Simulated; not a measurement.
# IrF4: one candidate structure, part 2 of 2

Aim: relax IrF4 from this start, SiF4 type (I-43m, No. 217), and see where it ends.

DFT PBE, scalar-relativistic, plane waves, PAW. The steps go on from the part before.

## (4) The relaxation

input.yaml reads:

```yaml
crystal:
  lattice:
    - [-2.6056816263, 2.6056816263, 2.6056816263]
    - [2.6056816263, -2.6056816263, 2.6056816263]
    - [2.6056816263, 2.6056816263, -2.6056816263]
  atoms:
    - { symbol: Ir, position: [0.0, 0.0, 0.0], spin: 0.53 }
    - { symbol: F, position: [0.4260114547, 0.4260114547, 0.4260114547] }
    - { symbol: F, position: [0.5739885453, 0.0, 0.0] }
    - { symbol: F, position: [0.0, 0.0, 0.5739885453] }
    - { symbol: F, position: [0.0, 0.5739885453, 0.0] }
basis:
  ecutwfc: 420
kpoints:
  mp_grid: { grid: [10, 10, 10] }
hamiltonian:
  xc: pbe
scf:
  occupations: { method: gaussian, width: 0.1 }
output:
  forces: true
  stress: true
  eigenvalues: true
  populations: true
magnetization:
  spin_polarized: true
relax:
  adjacent_minimum: "off"
  f_tol: 0.01
  max_steps: 80
  cell: { stress_tol: 0.05 }
```

Started as:

```console
$ dft run input.yaml --threads 1 --pin off --max-ram 2560MiB --backend cpu --events-out ev --progress --plain --runs-dir out
```

Log:

```text
Warning: RAYON_NUM_THREADS=1 ignored (pool sized by the plan → 1); use --threads N
Engine: dft, x86_64-unknown-linux-gnu
Pseudopotentials: kind: paw
Pseudopotential: Ir, paw, valence charge 17, recommended cutoff 420 eV (normal), Ir.paw
Pseudopotential: F, paw, valence charge 7, recommended cutoff 420 eV (normal), F.paw
Functional definition: PBE
  parameter kappa = 0.804
  parameter beta = 0.06672455060314922
  exchange = pbe_x(kappa = kappa, mu = beta*pi^2/3)
  correlation = pbe_c(beta = beta)
Crystal: 5 atoms, lattice volume = 70.766 Å³
Basis set: ecut = 420 eV, 1409 PW (Γ), exchange–correlation on 64×64×64 points (8 copies of the dense FFT grid, shifted against one another)
Bands: 28, of which v1, the nominal top of the filled ones, is band 23 counted from 1 (22 counted from 0)
Symmetry: 24 space group operations
Space group: I-43m (ITA 217), of the structure as read, at distance tolerance 4.1e-5 Å
Magnetic group: BNS 217.78 (UNI 1580), of the structure as read, at distance tolerance 4.1e-5 Å
k-points: 47 of 1000 (time reversal used)
Non-local potential: Ir, projectors of the file, l = 0: 3, l = 1: 2, l = 2: 2, l = 3: 1
Non-local potential: F, projectors of the file, l = 0: 2, l = 1: 2, l = 2: 1
PAW form: soft (Blöchl's): semilocal exchange-correlation on the pseudo side does not see the compensation charge
PAW one-centre angular grid: Ir, 590 points (default); XC on 64 Gauss nodes
PAW one-centre angular grid: F, 110 points (default); XC on 64 Gauss nodes
Initial density: superposition of atomic densities (chi_scale 0.1, normalization cell, long waves kept (reshape's long-wave potential 0.02 eV rms))
Starting moments: Σ|m| = 0.53 μB on 1 of 5 sites
Initial wavefunctions: pseudopotential atomic-orbital guess
Functional: x = pbe(κ = 0.804, μ = 0.2195149727645171), c = pbe(β = 0.06672455060314922)
SCF iter   1: F=—  HF=-15162.375946 eV  |F-HF|=—  |Δ(HF+E_count)|=         —  Δρ=6.16e-2 (↑5.41e-2 ↓6.16e-2)  dr2=4.07e0  dr2_m=2.34e-2  M=0.606 μB ∫|m|=0.607 μB  β_m=0.30  ethr=3.10e-3  ⟨swp⟩=5.9  Hψ=10777  notcnv=0
Mixer restart at iter 1: flushing history
preconditioner: auto → none  [metal: Δε(μ)=0.010 eV  Ē_g=13.224 eV  σ=0.100 eV  W_gap=0.06  n_scr=18 (ndim 8)  ℏωp=26.9 eV  f_vac=0.183  D(μ)=3.88/eV (n_scr^D=42)  sad-step TF]
SCF iter   2: F=—  HF=-15162.162115 eV  |F-HF|=—  |Δ(HF+E_count)|=   2.14e-1  Δρ=3.90e-2 (↑3.37e-2 ↓3.90e-2)  dr2=1.31e0  dr2_m=1.30e-2  M=0.618 μB ∫|m|=0.618 μB  β_m=0.49  ethr=3.10e-3  ⟨swp⟩=2.4  Hψ=4269  notcnv=0  defer=78
SCF iter   3: F=—  HF=-15162.177426 eV  |F-HF|=—  |Δ(HF+E_count)|=   1.53e-2  Δρ=1.12e-2 (↑8.47e-3 ↓1.12e-2)  dr2=7.62e-2  dr2_m=2.51e-3  M=0.661 μB ∫|m|=0.663 μB  β_m=0.53  ethr=2.90e-3  ⟨swp⟩=2.0  Hψ=3310  notcnv=0  defer=78
SCF iter   4: F=—  HF=-15162.205393 eV  |F-HF|=—  |Δ(HF+E_count)|=         —  Δρ=5.58e-3 (↑3.94e-3 ↓5.58e-3)  dr2=3.87e-3  dr2_m=1.29e-2  M=0.840 μB ∫|m|=0.844 μB  β_m=0.53  ethr=1.69e-4  ⟨swp⟩=2.6  Hψ=4581  notcnv=0  defer=77
Mixer restart at iter 4: flushing history
SCF iter   5: F=—  HF=-15162.213938 eV  |F-HF|=—  |Δ(HF+E_count)|=   8.55e-3  Δρ=3.90e-3 (↑3.06e-3 ↓3.90e-3)  dr2=7.09e-4  dr2_m=7.40e-3  M=0.894 μB ∫|m|=0.899 μB  β_m=0.76  ethr=8.61e-6  ⟨swp⟩=2.0  Hψ=4319  notcnv=0  defer=77
SCF iter   6: F=—  HF=-15162.220477 eV  |F-HF|=—  |Δ(HF+E_count)|=   6.54e-3  Δρ=2.63e-3 (↑2.06e-3 ↓2.63e-3)  dr2=1.19e-2  dr2_m=3.71e-4  M=0.967 μB ∫|m|=0.977 μB  β_m=0.59  ethr=1.58e-6  ⟨swp⟩=2.1  Hψ=4893  notcnv=0  defer=77
SCF iter   7: F=—  HF=-15162.218012 eV  |F-HF|=—  |Δ(HF+E_count)|=   2.46e-3  Δρ=7.72e-4 (↑5.59e-4 ↓7.72e-4)  dr2=6.82e-4  dr2_m=1.03e-4  M=0.977 μB ∫|m|=0.988 μB  β_m=0.58  ethr=1.58e-6  ⟨swp⟩=2.9  Hψ=6071  notcnv=0  defer=77
SCF iter   8: F=—  HF=-15162.218236 eV  |F-HF|=—  |Δ(HF+E_count)|=   2.23e-4  Δρ=2.09e-4 (↑2.09e-4 ↓1.45e-4)  dr2=1.30e-5  dr2_m=1.57e-5  M=0.972 μB ∫|m|=0.982 μB  β_m=0.60  ethr=1.51e-6  ⟨swp⟩=2.3  Hψ=4792  notcnv=0  defer=74
SCF iter   9: F=—  HF=-15162.218250 eV  |F-HF|=—  |Δ(HF+E_count)|=   1.43e-5  Δρ=8.33e-5 (↑8.33e-5 ↓5.39e-5)  dr2=1.18e-6  dr2_m=2.88e-6  M=0.973 μB ∫|m|=0.983 μB  β_m=0.78  ethr=2.88e-8  ⟨swp⟩=2.0  Hψ=4462  notcnv=0  defer=74
SCF iter  10: F=—  HF=-15162.218251 eV  |F-HF|=—  |Δ(HF+E_count)|=   1.66e-6  Δρ=3.83e-5 (↑3.31e-5 ↓3.83e-5)  dr2=1.47e-7  dr2_m=7.96e-7  M=0.974 μB ∫|m|=0.985 μB  β_m=0.76  ethr=2.62e-9  ⟨swp⟩=2.0  Hψ=4785  notcnv=0  defer=74
SCF iter  11: F=—  HF=-15162.218252 eV  |F-HF|=—  |Δ(HF+E_count)|=   7.37e-8  Δρ=6.21e-6 (↑6.04e-6 ↓6.21e-6)  dr2=1.64e-9  dr2_m=2.38e-8  M=0.974 μB ∫|m|=0.984 μB  β_m=0.88  ethr=3.27e-10  ⟨swp⟩=2.0  Hψ=4792  notcnv=0  defer=74
SCF iter  12: F=—  HF=-15162.218252 eV  |F-HF|=—  |Δ(HF+E_count)|=   1.33e-9  Δρ=2.33e-6 (↑2.19e-6 ↓2.33e-6)  dr2=1.13e-10  dr2_m=3.27e-9  M=0.974 μB ∫|m|=0.984 μB  β_m=0.92  ethr=3.65e-12  ⟨swp⟩=2.0  Hψ=4782  notcnv=0  defer=74
SCF iter  13: F=-15162.218252 eV  HF=-15162.218252 eV  |F-HF|=1.82e-11  |Δ(HF+E_count)|=  1.78e-10  Δρ=2.33e-7 (↑2.28e-7 ↓2.33e-7)  dr2=2.80e-12  dr2_m=3.33e-11  M=0.974 μB ∫|m|=0.984 μB  ethr=1.00e-12  ⟨swp⟩=3.8  Hψ=8768  notcnv=0
SCF 1 converged in 13 iterations: F = -15162.218252 eV  dr2 = 2.80e-12
relax step   1: F+E_penalty+E_count = -15162.21825157 eV  Δ(F+E_penalty+E_count) = +0.000e0 eV  max|allowed force component| = 6.848e-3 eV/Å  Δτ_max = 0.0000 Å  P = -0.306 GPa  Ω = 70.766 Å³  (13 SCF iters, dr2 threshold 1.00e-7 eV, accepted)
[... from here on, the SCF cycles and remarks between the steps are left out ...]
relax step   2: F+E_penalty+E_count = -15162.22143960 eV  Δ(F+E_penalty+E_count) = -3.188e-3 eV  max|allowed force component| = 1.946e-2 eV/Å  Δτ_max = 0.0043 Å  P = -0.035 GPa  Ω = 70.267 Å³  energy of the carried Pulay correction = +2.264e-3 eV  (6 SCF iters, dr2 threshold 2.35e-7 eV, accepted)
relax step   3: F+E_penalty+E_count = -15162.22919395 eV  Δ(F+E_penalty+E_count) = -7.754e-3 eV  max|allowed force component| = 8.582e-2 eV/Å  Δτ_max = 0.0344 Å  P = -0.898 GPa  Ω = 68.125 Å³  energy of the carried Pulay correction = +1.216e-2 eV  (9 SCF iters, dr2 threshold 2.37e-8 eV, rejected (line search))
relax step   4: F+E_penalty+E_count = -15162.22733510 eV  Δ(F+E_penalty+E_count) = -5.895e-3 eV  max|allowed force component| = 1.670e-3 eV/Å  Δτ_max = 0.0135 Å  P = -0.045 GPa  Ω = 69.215 Å³  energy of the carried Pulay correction = +7.086e-3 eV  (10 SCF iters, accepted)
relax step   5: F+E_penalty+E_count = -15162.22781763 eV  Δ(F+E_penalty+E_count) = -4.825e-4 eV  max|allowed force component| = 4.773e-4 eV/Å  Δτ_max = 0.0010 Å  P = +0.006 GPa  Ω = 69.112 Å³  energy of the carried Pulay correction = +7.560e-3 eV  (7 SCF iters, accepted)
relax step   6: F+E_penalty+E_count = -15162.22129612 eV  Δ(F+E_penalty+E_count) = +6.522e-3 eV  max|allowed force component| = 2.300e-4 eV/Å  Δτ_max = 0.0000 Å  P = -0.189 GPa  Ω = 69.112 Å³  stress off target by 1.89e-1 GPa  SCF on the basis re-selected at this cell (its energy is not comparable with the rows above)  (8 SCF iters)
relax step   7: F+E_penalty+E_count = -15162.22537766 eV  Δ(F+E_penalty+E_count) = -4.082e-3 eV  max|allowed force component| = 1.345e-3 eV/Å  Δτ_max = 0.0089 Å  P = -0.020 GPa  Ω = 68.331 Å³  energy of the carried Pulay correction = +3.524e-3 eV  (8 SCF iters, dr2 threshold 8.92e-8 eV, accepted)
relax step   8: F+E_penalty+E_count = -15162.22207981 eV  Δ(F+E_penalty+E_count) = +3.298e-3 eV  max|allowed force component| = 1.244e-3 eV/Å  Δτ_max = 0.0000 Å  P = -0.074 GPa  Ω = 68.331 Å³  stress off target by 7.39e-2 GPa  SCF on the basis re-selected at this cell (its energy is not comparable with the rows above)  (7 SCF iters)
relax step   9: F+E_penalty+E_count = -15162.22422713 eV  Δ(F+E_penalty+E_count) = -2.147e-3 eV  max|allowed force component| = 5.856e-4 eV/Å  Δτ_max = 0.0053 Å  P = -0.005 GPa  Ω = 67.892 Å³  energy of the carried Pulay correction = +2.006e-3 eV  (8 SCF iters, dr2 threshold 1.37e-8 eV, accepted)
relax step  10: F+E_penalty+E_count = -15162.22227668 eV  Δ(F+E_penalty+E_count) = +1.950e-3 eV  max|allowed force component| = 5.240e-4 eV/Å  Δτ_max = 0.0000 Å  P = -0.022 GPa  Ω = 67.892 Å³  stress off target by 2.23e-2 GPa  SCF on the basis re-selected at this cell (its energy is not comparable with the rows above)  (7 SCF iters)
basis re-selected at this cell: Δ(F+E_penalty+E_count) = +1.950e-3 eV, ΔP = -0.017 GPa vs the last step (what re-selecting the basis moved, of the pressure what is left beyond the Pulay correction that the steps carried, after the strain that the cell walked since its last selection, with what the two solves' SCF thresholds leave and, on support functions, any second-order correction that the steps lacked; it is no measure of the basis error at this ecutwfc). This SCF's stress stands 2.23e-2 GPa from its target on what of the cell is left free (relax.cell.stress_tol is 5.00e-2 GPa) and its largest allowed force component is 5.24e-4 eV/Å (relax.f_tol is 1.00e-2 eV/Å): within both
SCF converged after 7 iterations
Magnetization: 0.9237 μB (22.9619 up, 22.0381 down)
Absolute magnetization: 0.9336 μB (∫|ρ↑−ρ↓|, with the PAW one-centre terms)
Spin contamination: 0.0035 ħ² per cell (⟨S²⟩ above its minimum at these occupations)
Per-site moments (μB) at R_I (Å): [(0.46713704190739086, 0.7956136445116782), (0.042898927810784394, 0.7956136445116782), (0.04289892781078463, 0.7956136445116783), (0.04289892781078449, 0.7956136445116782), (0.042898927810784485, 0.7956136445116783)]
Free energy (F): -15162.222277 eV
Harris-Foulkes:  -15162.222277 eV  (|F-HF|=7.28e-12)
Internal energy: -15162.214784 eV  (E = F + TS)
E sigma→0 (E₀):  -15162.218531 eV
Entropy (-TS):   -0.007492 eV (-1.498 meV/atom)
Fermi energy:    5.190502 eV
--- Per-component energies (eV) ---
  E_band       = -560.706206
  E_kinetic    = 1436.213358
  E_local      = -4640.180240  (includes V_loc(G=0)·N_el)
  E_nonlocal   = 368.244311
  E_hartree    = 1733.696592
  E_xc         = -579.522074
  E_vxc        = -698.831161  (∫ρ·V_xc dr)
  E_paw        = -10023.758105  (= ΣΔE_a)
  E_vpaw       = -493.554054  (= ΣTr[D̂ρ^β])
  E_aug_tail   = 0.008373  (compensation charges beyond the density's cutoff)
  E_ewald      = -3456.916999
  E_smearing   = -0.007492  (= −TS)
  E_closure    = 0.000000  (closes the sum)
  Σ components = -15162.222277   (vs F -15162.222277, Δ=0.00e0)
--- Forces (eV/Å), atoms counted from 1 ---
  atom   1  Ir     0.00000000    -0.00000000     0.00000000
  atom   2  F      0.00052403     0.00052403     0.00052403
  atom   3  F      0.00052403    -0.00052403    -0.00052403
  atom   4  F     -0.00052403    -0.00052403     0.00052403
  atom   5  F     -0.00052403     0.00052403    -0.00052403
  max |Σ_I F_I| component: 9.74e-17 eV/Å
--- Stress (GPa, compression-positive) ---
       -0.022299      -0.000000       0.000000
       -0.000000      -0.022299       0.000000
        0.000000       0.000000      -0.022299
  P = ⅓ Tr σ = -0.0223 GPa (-0.223 kbar)
--- Band table (eV; the first three rows and the last of 94) ---
  k-point 0 ↑: bands = ["-88.5434", "-45.4201", "-45.4201", "-45.4201", "-18.5043", "-17.6722", "-17.6722", "-17.6722", "-0.9768", "-0.9768", "-0.9768", "0.4257", "0.6578", "0.6578", "0.6578", "0.9256", "0.9256", "1.0552", "1.0552", "1.0552", "4.4333", "4.4333", "4.5984", "4.5984", "4.5984", "8.6346", "16.0126", "18.2291"]
[... 3 lines left out ...]
--- Relaxed structure (7 steps of the walk, 6 accepted, 3 SCFs on fresh bases) ---
  F+E_penalty+E_count = -15162.22227668 eV   max|allowed force component| = 5.240e-4 eV/Å   (the final SCF, on the basis selected at the relaxed cell)
  cell:  # Å, volume = 67.8916 Å³
    - [-2.569914217006559, 2.569914217006559, 2.569914217006559]
    - [2.569914217006559, -2.569914217006559, 2.569914217006559]
    - [2.569914217006559, 2.569914217006559, -2.569914217006559]
  atoms:
    - { symbol: Ir, position: [3.4535600745697615e-19, 4.160915752494207e-21, -1.5811479859475974e-19] }
    - { symbol: F, position: [0.43331030277079263, 0.43331030277079263, 0.43331030277079263] }
    - { symbol: F, position: [0.5666896972292074, 0.0, 0.0] }
    - { symbol: F, position: [0.0, 0.0, 0.5666896972292074] }
    - { symbol: F, position: [0.0, 0.5666896972292074, 0.0] }
--- Löwdin populations: 5 sites ---
  site symbol       q [e]    m [muB]
     0     Ir     15.1819     0.6952
     1      F      7.4140     0.0526
     2      F      7.4140     0.0526
     3      F      7.4140     0.0526
     4      F      7.4140     0.0526
  spilling = 0.003601 (of n_electrons = 45.000000)
```

Wall time 93 s (1 thread of Intel Xeon 6975P-C (Granite Rapids), shared host); peak memory 0.56 GiB.

Relaxation path:

```csv
step,E - E(step 1) (eV/cell),largest force component (eV/Å),pressure (GPa),volume (Å³)
1,0.0000,0.0068,-0.31,70.77
2,-0.0032,0.0195,-0.04,70.27
3,-0.0109,0.0858,-0.90,68.12
4,-0.0091,0.0017,-0.04,69.21
5,-0.0096,0.0005,0.01,69.11
6,-0.0030,0.0002,-0.19,69.11
7,-0.0071,0.0013,-0.02,68.33
8,-0.0038,0.0012,-0.07,68.33
9,-0.0060,0.0006,-0.01,67.89
10,-0.0040,0.0005,-0.02,67.89
```

Step 1 is the start. Steps 6, 8, 10 each repeat the geometry before them on a plane-wave basis chosen anew, so the energy can jump there without any move. Step 3 was tried and not accepted. The walk judges its steps with a correction for the finite basis (Pulay term) that this column leaves out, so accepted steps can climb here and lower ones be refused.

Lengths and angles in the start's conventional setting:

|  | before | after | change |
| --- | --- | --- | --- |
| a (Å) | 5.211 | 5.140 | -1.4 % |
| b (Å) | 5.211 | 5.140 | -1.4 % |
| c (Å) | 5.211 | 5.140 | -1.4 % |
| volume (Å³/atom) | 14.15 | 13.58 | -4.1 % |
| shortest distance (Å) | 1.923 | 1.929 | +0.3 % |
| space group (0.01 Å) | I-43m | I-43m | same |

The run keeps the 24 symmetry operations of the start, so it could not have lowered the symmetry.

Per atom:

```
atom  moment in the atom's sphere (μB)  Löwdin electrons
 Ir1                              0.47             15.18
  F2                              0.04              7.41
  F3                              0.04              7.41
  F4                              0.04              7.41
  F5                              0.04              7.41
```

The Löwdin counts miss 0.16 of the 45 electrons, which the atomic orbitals do not span, so they are no charges.

## (5) Changed: mixing.algorithm msr1, mixing.beta 0.5

Changes to input.yaml since step 4:

```diff
@@ -19,7 +19,7 @@
   occupations: { method: gaussian, width: 0.1 }
+  mixing: { algorithm: msr1, beta: 0.5 }
 output:
   forces: true
+  eigenvalues: true
   stress: true
-  eigenvalues: true
-  populations: true
 magnetization:
```

Started as:

```console
$ dft run input.yaml --threads 1 --pin off --max-ram 2560MiB --backend cpu --events-out ev --progress --plain --runs-dir out
```

Log, shortened:

```text
Warning: RAYON_NUM_THREADS=1 ignored (pool sized by the plan → 1); use --threads N
[...]
[... 4 set-up lines as earlier in the session ...]
[...]
Crystal: 5 atoms, lattice volume = 70.766 Å³
Basis set: ecut = 420 eV, 1409 PW (Γ), exchange–correlation on 64×64×64 points (8 copies of the dense FFT grid, shifted against one another)
Bands: 28, of which v1, the nominal top of the filled ones, is band 23 counted from 1 (22 counted from 0)
[... 2 set-up lines as earlier in the session ...]
Magnetic group: BNS 217.78 (UNI 1580), of the structure as read, at distance tolerance 4.1e-5 Å
k-points: 47 of 1000 (time reversal used)
[...]
       -0.022271       0.000000       0.000000
       -0.000000      -0.022271       0.000000
        0.000000       0.000000      -0.022271
  P = ⅓ Tr σ = -0.0223 GPa (-0.223 kbar)
--- Band table (eV; the first three rows and the last of 94) ---
[... band rows left out ...]
[...]
--- Relaxed structure (7 steps of the walk, 6 accepted, 3 SCFs on fresh bases) ---
  F+E_penalty+E_count = -15162.22227840 eV   max|allowed force component| = 5.227e-4 eV/Å   (the final SCF, on the basis selected at the relaxed cell)
  cell:  # Å, volume = 67.8912 Å³
    - [-2.569909793926661, 2.569909793926661, 2.569909793926661]
    - [2.569909793926661, -2.569909793926661, 2.569909793926661]
    - [2.569909793926661, 2.569909793926661, -2.569909793926661]
  atoms:
    - { symbol: Ir, position: [1.2482747257481069e-19, -7.07355677923923e-20, -1.7891937735722823e-19] }
    - { symbol: F, position: [0.4333112641009203, 0.4333112641009203, 0.4333112641009203] }
    - { symbol: F, position: [0.5666887358990798, 0.0, 0.0] }
    - { symbol: F, position: [0.0, 0.0, 0.5666887358990798] }
    - { symbol: F, position: [0.0, 0.5666887358990798, 0.0] }
```

It took 93 s on 1 thread of Intel Xeon 6975P-C (Granite Rapids), shared host; peak memory 0.55 GiB.

```
    run     ending  energy change  pressure (GPa)  gap (eV)  abs. moment (μB)  force (eV/Å)  cycles  time
 step 4  converged              0             0.0      0.00              0.93          0.00       -  93 s
variant  converged   0.0 meV/atom             0.0      0.00              0.93          0.00       -  93 s
```

With the changed mixing the energy agrees within 0.5 meV/atom.

## (6) Results

This closing draws on all 2 parts. Changes of volume or cell count from the first structure of part 1.

Formation energies count from the elements, computed with the same settings in runs not shown here.

```
                          quantity                                                                      value
               cell (conventional)  a = 5.140 Å, b = 5.140 Å, c = 5.140 Å, α = 90.00°, β = 90.00°, γ = 90.00°
                       space group                                                            I-43m (No. 217)
                            volume                                                              13.58 Å³/atom
                   gap on the mesh                                                               none (metal)
formation energy from the elements                                                             -0.906 eV/atom
                    largest moment                                                                    0.47 μB
```

The space group stayed I-43m, and from the first guess the volume went from 14.78 to 13.58 Å³/atom. With -0.91 eV/atom it lies under the elements, which doesn't yet make it stable against other compounds of them. The runs treat Ir without spin-orbit coupling. Where forces pass 15 eV/Å atoms stand far too close, the PAW spheres overlap strongly and those numbers are rough.
